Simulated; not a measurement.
# KVF3: the cost of one run

Computed with an electronic-structure code (DFT PBE+U (U_eff = 7 eV on V d), plane waves, PAW, unless a step's input says otherwise).

### 1 The system as given

It takes space group Pm-3m (No. 221, cubic). Conventional cell: a = 4.131 Å, b = 4.131 Å, c = 4.131 Å, α = 90.00°, β = 90.00°, γ = 90.00°. K (site symmetry m-3m) has 12 F at 2.92 Å as nearest neighbours. V (site symmetry m-3m) has 6 F at 2.07 Å as nearest neighbours. F (site symmetry 4/mmm) is surrounded by 2 V at 2.07 Å and 4 K at 2.92 Å.

As a file:

```
CELL_PARAMETERS angstrom
4.13100 0.00000 0.00000
0.00000 4.13100 0.00000
0.00000 0.00000 4.13100
ATOMIC_POSITIONS crystal
K 0.00000 0.00000 0.00000
V 0.50000 0.50000 0.50000
F 0.50000 0.50000 0.00000
F 0.00000 0.50000 0.50000
F 0.50000 0.00000 0.50000
```

An earlier series on this cell reached its lowest free state from «ferromagnetic start, free, natural orbitals of the symmetric run filled by rank», perhaps among other starts.

### 2 Spin-orbit coupling, direction held

input.yaml reads:

```yaml
crystal:
  lattice:
    - [4.13100039, 0.0, 0.0]
    - [0.0, 4.13100039, 0.0]
    - [0.0, 0.0, 4.13100039]
  atoms:
    - { symbol: K, position: [0.0, 0.0, 0.0] }
    - { symbol: V, position: [0.5, 0.5, 0.5], spin: 3.0, spin_axis: [0.57735, 0.57735, 0.57735] }
    - { symbol: F, position: [0.5, 0.5, 0.0] }
    - { symbol: F, position: [0.0, 0.5, 0.5] }
    - { symbol: F, position: [0.5, 0.0, 0.5] }
basis:
  ecutwfc: 420
  ecutrho_ratio: 4
kpoints:
  mp_grid: { grid: [5, 5, 5] }
hamiltonian:
  xc: pbe
  hubbard:
    sites:
      - { site: 1, l: d, u_eff: 7.0, starting_ns: [{ occupation_matrix: s1 }] }
    occupation_matrices:
      s1:
        spinor_matrix:
          - [[0.02, 0.0], [0.0, 0.0], [0.0, 0.0], [0.0, 0.0], [0.0, 0.0], [0.0, 0.0], [0.0, 0.0], [0.0, 0.0], [0.0, 0.0], [0.0, 0.0]]
          - [[0.0, 0.0], [0.76924, 0.0], [0.0, 0.0], [0.0, 0.0], [0.0, 0.0], [0.0, 0.0], [0.27424, -0.27424], [0.0, 0.0], [0.0, 0.0], [0.0, 0.0]]
          - [[0.0, 0.0], [0.0, 0.0], [0.76924, 0.0], [0.0, 0.0], [0.0, 0.0], [0.0, 0.0], [0.0, 0.0], [0.27424, -0.27424], [0.0, 0.0], [0.0, 0.0]]
          - [[0.0, 0.0], [0.0, 0.0], [0.0, 0.0], [0.02, 0.0], [0.0, 0.0], [0.0, 0.0], [0.0, 0.0], [0.0, 0.0], [0.0, 0.0], [0.0, 0.0]]
          - [[0.0, 0.0], [0.0, 0.0], [0.0, 0.0], [0.0, 0.0], [0.76924, 0.0], [0.0, 0.0], [0.0, 0.0], [0.0, 0.0], [0.0, 0.0], [0.27424, -0.27424]]
          - [[0.0, 0.0], [0.0, 0.0], [0.0, 0.0], [0.0, 0.0], [0.0, 0.0], [0.02, 0.0], [0.0, 0.0], [0.0, 0.0], [0.0, 0.0], [0.0, 0.0]]
          - [[0.0, 0.0], [0.27424, 0.27424], [0.0, 0.0], [0.0, 0.0], [0.0, 0.0], [0.0, 0.0], [0.22076, 0.0], [0.0, 0.0], [0.0, 0.0], [0.0, 0.0]]
          - [[0.0, 0.0], [0.0, 0.0], [0.27424, 0.27424], [0.0, 0.0], [0.0, 0.0], [0.0, 0.0], [0.0, 0.0], [0.22076, 0.0], [0.0, 0.0], [0.0, 0.0]]
          - [[0.0, 0.0], [0.0, 0.0], [0.0, 0.0], [0.0, 0.0], [0.0, 0.0], [0.0, 0.0], [0.0, 0.0], [0.0, 0.0], [0.02, 0.0], [0.0, 0.0]]
          - [[0.0, 0.0], [0.0, 0.0], [0.0, 0.0], [0.0, 0.0], [0.27424, 0.27424], [0.0, 0.0], [0.0, 0.0], [0.0, 0.0], [0.0, 0.0], [0.22076, 0.0]]
    ns_hold: { iters: 8 }
scf:
  occupations: { method: gaussian, width: 0.05 }
  lower_state_search: "off"
  max_iter: 150
output:
  forces: true
  stress: true
  eigenvalues: true
  populations: true
  hubbard: { sites: [{ site: 1, l: d }] }
magnetization:
  noncollinear: true
  spin_orbit: true
  spin_locking: { lock_directions: true }
```

The typed matrices are held for 8 cycles. The lock stays on to the end, so the result is a constrained state. This run includes spin–orbit coupling.

On the command line:

```sh
$ dft run input.yaml --threads 4 --pin off --max-ram 6144MiB --backend cpu --events-out ev --progress --plain --runs-dir out
```

What time and memory should one allow on 4 threads of Arm Neoverse V1, shared host?

About 21 s, with a peak of 0.74 GiB.
